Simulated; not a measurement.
# C₃H₅NS, SMILES CC1=NCS1: energies of removing a hydrogen

Program: an electronic-structure code through its Python package.

Script `c3h5ns.py`:
```python
import dft as az
from ase import Atoms


def total_energy(molecule, charge=0, unpaired=0):
    calc = (
        molecule.calculation()
        .basis(gaussian="6-31G")
        .functional("r2scan")
        .accuracy("medium")
        .scf(lower_state_search="off")
    )
    if charge:
        calc = calc.charge(charge)
    if unpaired:
        calc = calc.spin("collinear", total=unpaired)
    report = calc.run().report
    if report["published_state_doubts"]:
        print("  doubts:", report["published_state_doubts"])
    return report["free_energy_ev"]

def without(molecule, index):
    rest = az.Crystal.molecule()
    for i, site in enumerate(molecule.cartesian_sites):
        if i != index:
            rest = rest.atom(site.symbol, site.position_ang)
    return rest

atoms = Atoms(["C", "C", "N", "C", "S", "H", "H", "H", "H", "H"], positions=[
    (-1.3035, -1.004, -0.4322),
    (-0.2064, -0.123, -0.0875),
    (0.8644, -0.3817, 0.5219),
    (1.5442, 0.9835, 0.4901),
    (0.0054, 1.5296, -0.3717),
    (-2.1906, -0.7168, 0.2189),
    (-1.0632, -2.0129, -0.3345),
    (-1.6153, -0.7487, -1.4834),
    (2.407, 1.0335, -0.0342),
    (1.6411, 1.3892, 1.5154),
])
c3h5ns = az.Crystal.molecule_from_ase(atoms)

whole = total_energy(c3h5ns, 0)
hydrogen = total_energy(az.Crystal.molecule().atom("H", (0, 0, 0)), 0, 1)
print(f"E(molecule) = {whole:.5f} eV, E(H) = {hydrogen:.5f} eV")
for index in [7, 9]:
    radical = total_energy(without(c3h5ns, index), 0, 1)
    print(f"H{index}: homolysis {96.485332 * (radical + hydrogen - whole):.1f} kJ/mol")
```

```console
$ python c3h5ns.py
E(molecule) = -15509.45974 eV, E(H) = -13.55744 eV
H7: homolysis 458.7 kJ/mol
H9: homolysis 467.0 kJ/mol
```

Notes:
- The settings weren't tested for convergence.
- The geometry is a force-field or estimated start, not a minimum of this method, and the basis set is short of its limit. All parts are taken at fixed geometry, without zero-point energy.
- Hardware and time: 11 s on 1 thread of Arm Neoverse V2, on a shared host, peak memory 0.17 GiB.
